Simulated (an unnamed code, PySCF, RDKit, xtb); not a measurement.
# Isomers of C2HF3Sn, a sample narrowed down, part 2 of 2

Which of a sample of isomers of C2HF3Sn is the most stable in the gas at 298.15 K, and what are its properties? The sample is small against all isomers, and the most stable one of this formula need not be in it. One structure proposed beforehand is put among the starts (marked given), to see whether the search confirms or beats it.

xtb, the unnamed code and PySCF; isolated molecules. Earlier steps stand in the parts before.

### Step 12. The ranking

Energies in kcal/mol from c457a; G adds the thermal terms to the CCSD(T)/def2-SVP + MP2/def2-TZVPP - MP2/def2-SVP energy. The columns left of the relaxed level are at the tight-binding geometries.

```tsv
label	SMILES	spin	GFN2-xTB	HF/STO-3G	r2SCAN-D4/def2-SVP	PBE0-D4/def2-SVP	HF/def2-SVP	MP2/def2-SVP	CCSD(T)/def2-SVP + MP2/def2-TZVPP - MP2/def2-SVP	G	share at equilibrium	T1
c457a	C#[C][Sn]([F])([F])[F]	singlet	0.0	0.0	0.0	0.0	0.0	0.0	0.0	0.0	100.0 %	0.014
c432a	[F][Sn][CH][C]([F])[F] ‡	singlet	-46.0	7.9	-8.4	-14.6	1.3	14.4	7.4	9.0	< 0.1 %	0.014
c638a	[F][CH][C]([F])[Sn][F] ‡	singlet	-37.4	17.6	5.0	-1.6	15.1	28.8	19.3	21.3	< 0.1 %	0.014
```

‡ marks the bonded skeleton alone, with all bonds drawn single: no Lewis structure was assigned that passes a check against the bond lengths.

Lowest found: c457a, `C#[C][Sn]([F])([F])[F]`, a singlet of point group C3v. Bond lengths: C1–C2 1.214 Å, C2–Sn6 2.043 Å, F3–Sn6 1.911 Å, F4–Sn6 1.911 Å, F5–Sn6 1.911 Å, C1–H7 1.077 Å. Angles: C1–C2–Sn6 180.0°, C2–Sn6–F3 113.0°, C2–Sn6–F4 113.0°, C2–Sn6–F5 113.0°, F3–Sn6–F4 105.7°, F3–Sn6–F5 105.7°, F4–Sn6–F5 105.7°, C2–C1–H7 180.0°.

```xyz
7

C     1.3096   -1.6406    0.6963
C     0.5919   -0.7412    0.3088
F    -2.2497    0.1476   -1.1112
F     0.2047    1.8567   -1.6865
F    -1.1260    1.9753    1.0505
Sn   -0.6155    0.7728   -0.3437
H     1.9464   -2.4387    1.0401
```

### Step 13. Density, orbitals and dipole (PBE0/def2-TZVPD)

File input.yaml:

```yaml
crystal:
  periodic: [false, false, false]
  atoms:
    - {symbol: C, position_ang: [1.309570, -1.640593, 0.696290]}
    - {symbol: C, position_ang: [0.591897, -0.741166, 0.308816]}
    - {symbol: F, position_ang: [-2.249652, 0.147582, -1.111185]}
    - {symbol: F, position_ang: [0.204695, 1.856689, -1.686489]}
    - {symbol: F, position_ang: [-1.126026, 1.975330, 1.050463]}
    - {symbol: Sn, position_ang: [-0.615473, 0.772821, -0.343728]}
    - {symbol: H, position_ang: [1.946388, -2.438662, 1.040132]}
basis:
  gaussian:
    orbitals: def2-TZVPD
hamiltonian:
  xc: {name: PBE0}
output: {forces: true, orbitals: {seedname: orbitals}}
```

Started as:

```bash
dft run input.yaml --threads 2 --pin off --max-ram 5220MiB --events-out events.jsonl --progress --plain --runs-dir runs
```

Output, cut to the lines that bear on the results:

```text
Warning: RAYON_NUM_THREADS=2 ignored (pool sized by the plan → 2); use --threads N
Functional definition: PBE0
  name "PBE0"
[...]
1478 factors; their error is unknown
[...]
mean field -16067.06973131 eV, -590.4539219746 hartree, gradient 4.6e-5 eV, S^2 0.000000; 0 other end points of the search recorded, 0 dependent functions left out
[...]
reference -16067.06978055 eV, -590.4539237840 hartree; 31, 31 occupied and 228, 228 virtual orbitals, 1478 factors
Total energy: -16067.06978055 eV, -590.4539237840 hartree
Atom 0 at     1.309570    -1.640593     0.696290 Å, force    -0.453852     0.568602    -0.244980 eV/Å
Atom 1 at     0.591897    -0.741166     0.308816 Å, force     0.519137    -0.650535     0.280048 eV/Å
Atom 2 at    -2.249652     0.147582    -1.111185 Å, force     0.526188     0.201878     0.247128 eV/Å
Atom 3 at     0.204695     1.856689    -1.686489 Å, force    -0.265046    -0.348427     0.432333 eV/Å
Atom 4 at    -1.126026     1.975330     1.050463 Å, force     0.163827    -0.386773    -0.449729 eV/Å
Atom 5 at    -0.615473     0.772821    -0.343728 Å, force    -0.269517     0.338874    -0.145700 eV/Å
Atom 6 at     1.946388    -2.438662     1.040132 Å, force    -0.220735     0.276381    -0.119100 eV/Å
Dipole moment:     0.518371    -0.649934     0.280101 e Å
```

Run time: 12 s. Hardware: 2 threads of Arm Neoverse V2, shared host; peak memory 0.78 GiB.

### Step 14. Frequencies after a tight-binding relaxation (GFN2-xTB)

File start.xyz:

```xyz
7
c457a
C      1.309570    -1.640593     0.696290
C      0.591897    -0.741166     0.308816
F     -2.249652     0.147582    -1.111185
F      0.204695     1.856689    -1.686489
F     -1.126026     1.975330     1.050463
Sn    -0.615473     0.772821    -0.343728
H      1.946388    -2.438662     1.040132
```

Started as:

```bash
xtb start.xyz --gfn 2 --ohess tight
```

Output, cut to the lines that bear on the results:

```text
* xtb version 6.7.1
[...]
          :  # basis functions                  31          :
[...]
          :  # electrons                        34          :
[...]
          :  Hamiltonian                  GFN2-xTB          :
[...]
          :  net charge                          0          :
          :  unpaired electrons                  0          :
[...]
   *** convergence criteria satisfied after 16 iterations ***
[...]
   *** GEOMETRY OPTIMIZATION CONVERGED AFTER 8 ITERATIONS ***
[...]
   *** convergence criteria satisfied after 3 iterations ***
[...]
         ::                     SUMMARY                     ::
         :::::::::::::::::::::::::::::::::::::::::::::::::::::
         :: total energy             -21.053677712853 Eh    ::
         :: gradient norm              0.000063112066 Eh/a0 ::
         :: HOMO-LUMO gap              4.239854417959 eV    ::
         ::.................................................::
         :: SCC energy               -21.199000361956 Eh    ::
         :: -> isotropic ES            0.017092913718 Eh    ::
         :: -> anisotropic ES         -0.004829004453 Eh    ::
         :: -> anisotropic XC          0.002880359065 Eh    ::
         :: -> dispersion             -0.004042677873 Eh    ::
         :: repulsion energy           0.145322649102 Eh    ::
         :: add. restraining           0.000000000000 Eh    ::
         :: total charge              -0.000000000000 e     ::
         :::::::::::::::::::::::::::::::::::::::::::::::::::::
[...]
        17        2.0000           -0.5027844             -13.6815 (HOMO)
        18                         -0.3469727              -9.4416 (LUMO)
[...]
     #   Z          covCN         q      C6AA      α(0)
     1   6          1.916    -0.024    31.754     9.100
     2   6          1.869     0.009    30.892     8.977
     3   9          0.709    -0.243    11.697     4.038
     4   9          0.709    -0.243    11.697     4.038
     5   9          0.709    -0.243    11.697     4.038
     6  50          3.023     0.584   359.325    37.255
     7   1          0.927     0.159     1.332     1.805
[...]
          | TOTAL ENERGY              -21.053677712854 Eh   |
          | TOTAL ENTHALPY            -21.022389086340 Eh   |
          | TOTAL FREE ENERGY         -21.067216922771 Eh   |
          | GRADIENT NORM               0.000063090762 Eh/α |
[...]
```

### Step 15. Electronic excitations (TD-CAM-B3LYP/def2-SVPD)

An in-house driver calls PySCF's response routines at TD-CAM-B3LYP/def2-SVPD; it has no typed input.

Output:

```text
coarse grid: 36760 points
cycle   1  E = -587.4791346105  dE = -2.071e+01  |g| = 2.911e+00  |ddm| = 1.552e+01
cycle   2  E = -519.7159624540  dE =  6.776e+01  |g| = 1.143e+01  |ddm| = 1.854e+02
cycle   3  E = -589.6951697952  dE = -6.998e+01  |g| = 1.713e+00  |ddm| = 1.887e+02
cycle   4  E = -590.0223323579  dE = -3.272e-01  |g| = 1.176e+00  |ddm| = 3.169e+00
cycle   5  E = -590.2340896838  dE = -2.118e-01  |g| = 2.270e-01  |ddm| = 1.095e+00
cycle   6  E = -590.2406539451  dE = -6.564e-03  |g| = 2.285e-01  |ddm| = 6.468e-01
cycle   7  E = -590.2533491599  dE = -1.270e-02  |g| = 2.528e-02  |ddm| = 3.711e-01
cycle   8  E = -590.2535961344  dE = -2.470e-04  |g| = 7.406e-03  |ddm| = 6.691e-02
cycle   9  E = -590.2536306259  dE = -3.449e-05  |g| = 3.678e-03  |ddm| = 2.197e-02
cycle  10  E = -590.2536389758  dE = -8.350e-06  |g| = 1.220e-03  |ddm| = 8.577e-03
final grid: 76648 points
cycle  11  E = -590.2535818445  dE = -1.044e-06  |g| = 1.338e-03  |ddm| = 3.100e-03
cycle  12  E = -590.2535817106  dE =  1.339e-07  |g| = 1.913e-03  |ddm| = 2.453e-03
cycle  13  E = -590.2535823176  dE = -6.070e-07  |g| = 1.461e-04  |ddm| = 1.328e-03
cycle  14  E = -590.2535823412  dE = -2.361e-08  |g| = 9.444e-05  |ddm| = 3.586e-04
cycle  15  E = -590.2535823481  dE = -6.856e-09  |g| = 3.416e-05  |ddm| = 2.234e-04
cycle  16  E = -590.2535823484  dE = -2.988e-10  |g| = 1.107e-05  |ddm| = 4.474e-05
converged SCF energy = -590.2535823484

Static polarisability (au): isotropic 53.332, principal 44.460 44.462 71.072

Singlet excitations
state   eV       nm        f      main configurations
  1   5.9809    207.3   0.00000   H-1->L+1 0.47, H->L+2 0.47
  2   6.2399    198.7   0.00000   H->L+2 0.47, H-1->L+1 0.47
  3   6.2400    198.7   0.00000   H->L+1 0.47, H-1->L+2 0.47
  4   6.4152    193.3   0.00198   H->L 0.89
  5   6.4153    193.3   0.00198   H-1->L 0.89
  6   7.5917    163.3   0.00000   H-3->L 0.94
  7   7.7643    159.7   0.01204   H-4->L 0.44, H-6->L 0.30, H-5->L 0.15
  8   7.7644    159.7   0.01203   H-5->L 0.44, H-7->L 0.30, H-4->L 0.15

Triplet excitations (Tamm-Dancoff, eV): 4.8921 5.3725 5.3725
```

The roots found:

```tsv
excited state	energy (eV)	strength
1	5.981	0.0000
2	6.240	0.0000
3	6.240	0.0000
4	6.415	0.0020
5	6.415	0.0020
6	7.592	0.0000
7	7.764	0.0120
8	7.764	0.0120
```

### Step 16. The cation at the same geometry (PBE0/def2-TZVPD)

Edit input.yaml of step 13 so:

```diff
@@ -13,4 +13,7 @@
     orbitals: def2-TZVPD
+total_charge: 1
+magnetization:
+  spin_polarized: true
+  initial_magnetization: 1
 hamiltonian:
   xc: {name: PBE0}
-output: {forces: true, orbitals: {seedname: orbitals}}
```

Started as:

```bash
dft run input.yaml --threads 2 --pin off --max-ram 5220MiB --events-out events.jsonl --progress --plain --runs-dir runs
```

Output:

```text
Warning: RAYON_NUM_THREADS=2 ignored (pool sized by the plan → 2); use --threads N
[... 2 set-up lines as earlier in the session ...]
  parameter a = 0.25
  parameter kappa = 0.804
  parameter beta = 0.06672455060314922
  exchange = (1 - a)*pbe_x(kappa = kappa, mu = beta*pi^2/3) + a*exact_x
  correlation = pbe_c(beta = beta)
1478 factors; their error is unknown
mean field evaluation 1: about -16039.4187 eV, gradient 7.3e1 eV
mean field evaluation 2: about -15952.5214 eV, gradient 1.7e2 eV
mean field evaluation 4: about -16054.7580 eV, gradient 6.6e0 eV
mean field evaluation 8: about -16054.9547 eV, gradient 8.4e-2 eV
mean field evaluation 16: about -16055.0409 eV, gradient 2.0e-3 eV
mean field evaluation 32: about -16055.0427 eV, gradient 9.8e-3 eV
mean field evaluation 64: about -16055.0448 eV, gradient 3.9e-2 eV
```

Wall time 5 min (2 threads of Arm Neoverse V2, shared host).

Time ran out before the run finished.

### Step 17. The anion at the same geometry (PBE0/def2-TZVPD)

File input.yaml:

```yaml
crystal:
  periodic: [false, false, false]
  atoms:
    - symbol: C
      position_ang: [1.309570, -1.640593, 0.696290]
    - symbol: C
      position_ang: [0.591897, -0.741166, 0.308816]
    - symbol: F
      position_ang: [-2.249652, 0.147582, -1.111185]
    - symbol: F
      position_ang: [0.204695, 1.856689, -1.686489]
    - symbol: F
      position_ang: [-1.126026, 1.975330, 1.050463]
    - symbol: Sn
      position_ang: [-0.615473, 0.772821, -0.343728]
    - symbol: H
      position_ang: [1.946388, -2.438662, 1.040132]
basis:
  gaussian: {orbitals: def2-TZVPD}
total_charge: -1
magnetization: {spin_polarized: true, initial_magnetization: 1}
hamiltonian: {xc: pbe0}
scf: {lower_state_search: "off"}
```

Started as:

```bash
dft run input.yaml --threads 2 --pin off --max-ram 5220MiB --events-out events.jsonl --progress --plain --runs-dir runs
```

Output, cut to the lines that bear on the results:

```text
Warning: RAYON_NUM_THREADS=2 ignored (pool sized by the plan → 2); use --threads N
[... 2 set-up lines as earlier in the session ...]
[...]
1478 factors; their error is unknown
[...]
mean field -16067.71344077 eV, -590.4775778608 hartree, gradient 9.3e-6 eV, S^2 0.753043; 0 other end points of the search recorded, 0 dependent functions left out
reference -16067.71348877 eV, -590.4775796250 hartree; 32, 31 occupied and 227, 228 virtual orbitals, 1478 factors
Total energy: -16067.71348877 eV, -590.4775796250 hartree
Checks for a lower state left out: stability, starts, cluster_reference, orbital_swaps, neighbouring_geometries, increment
```

Wall time 13 s (2 threads of Arm Neoverse V2, shared host); peak memory 0.87 GiB.

Parent less the species with the added electron: 0.64 eV.

### Step 18. The triplet at the same geometry (PBE0/def2-TZVPD)

File input.yaml:

```yaml
crystal:
  periodic: [false, false, false]
  atoms:
    - {symbol: C, position_ang: [1.309570, -1.640593, 0.696290]}
    - {symbol: C, position_ang: [0.591897, -0.741166, 0.308816]}
    - {symbol: F, position_ang: [-2.249652, 0.147582, -1.111185]}
    - {symbol: F, position_ang: [0.204695, 1.856689, -1.686489]}
    - {symbol: F, position_ang: [-1.126026, 1.975330, 1.050463]}
    - {symbol: Sn, position_ang: [-0.615473, 0.772821, -0.343728]}
    - {symbol: H, position_ang: [1.946388, -2.438662, 1.040132]}
basis:
  gaussian: {orbitals: def2-TZVPD}
total_charge: 0
magnetization: {spin_polarized: true, initial_magnetization: 2}
hamiltonian: {xc: pbe0}
```

Started as:

```bash
dft run input.yaml --threads 2 --pin off --max-ram 5220MiB --events-out events.jsonl --progress --plain --runs-dir runs
```

Output, cut to the lines that bear on the results:

```text
Warning: RAYON_NUM_THREADS=2 ignored (pool sized by the plan → 2); use --threads N
[... 7 set-up lines as earlier in the session ...]
1478 factors; their error is unknown
mean field evaluation 1: about -16053.0783 eV, gradient 5.0e1 eV
mean field evaluation 2: about -16002.5717 eV, gradient 1.2e2 eV
mean field evaluation 4: about -16060.7807 eV, gradient 1.4e1 eV
mean field evaluation 8: about -16061.9638 eV, gradient 2.0e-1 eV
mean field evaluation 16: about -16062.0539 eV, gradient 3.3e-3 eV
mean field evaluation 32: about -16062.0538 eV, gradient 7.1e-5 eV
mean field evaluation 64: about -16062.0539 eV, gradient 1.9e-4 eV
mean field -16062.05389801 eV, -590.2695935009 hartree, gradient 8.1e-6 eV, S^2 2.008343; 6 other end points of the search recorded, 0 dependent functions left out
reference -16062.05394865 eV, -590.2695953615 hartree; 32, 30 occupied and 227, 229 virtual orbitals, 1478 factors
Total energy: -16062.05394865 eV, -590.2695953615 hartree
```

Wall time 4.2 min (2 threads of Arm Neoverse V2, shared host); peak memory 1.4 GiB.

It lies 5.02 eV above the singlet.

### Step 19. Results

The summary covers parts 1 to 2.

| quantity | value |
| --- | --- |
| lowest structure found | C#[C][Sn]([F])([F])[F], singlet, C3v |
| next finalist | [F][Sn][CH][C]([F])[F] ‡, singlet, 9.0 kcal/mol higher in G |
| share at equilibrium, among the finalists | 100.0 % |
| funnel | 14 starts, 12 minima at GFN2-xTB, 9 screening runs, 3 relaxed, 3 ranked |
| harmonic wavenumbers, lowest and highest (PBE0-D4/def2-SVP) | 95 and 3466 cm⁻¹ |
| rotational constants, same geometry | 0.09566, 0.05381 cm⁻¹ |
| dipole moment (PBE0/def2-TZVPD) | 4.21 D |
| HOMO energy (PBE0/def2-TZVPD) | -9.68 eV |
| LUMO energy (PBE0/def2-TZVPD) | -2.51 eV |
| HOMO–LUMO gap (PBE0/def2-TZVPD) | 7.17 eV |
| lowest excitation (TD-CAM-B3LYP/def2-SVPD) | 5.98 eV (f = 0.000) |
| lowest triplet excitation, same level, Tamm-Dancoff | 4.89 eV |
| vertical electron affinity | 0.64 eV |
| vertical triplet less singlet | +5.02 eV |

**Reading.** `C#[C][Sn]([F])([F])[F]` comes out lowest. The margin of 9.0 kcal/mol over the next finalist is beyond the usual error of the last level; it says nothing of structures that weren't ranked. HF/STO-3G, HF/def2-SVP and MP2/def2-SVP already put its bonding pattern lowest among the structures in one piece; GFN2-xTB, r2SCAN-D4/def2-SVP and PBE0-D4/def2-SVP favour the singlet [F][Sn][CH][C]([F])[F] ‡. Spin-orbit coupling, which matters for elements this heavy, is left out. The structure proposed beforehand is the winner. Lowest found is not proven lowest: the search is finite, and each finalist counts with one conformer. Only 12 drawn patterns were tried, so whole families of isomers are missing, and the result ranks this sample alone.

‡ marks the bonded skeleton alone, with all bonds drawn single: no Lewis structure was assigned that passes a check against the bond lengths.
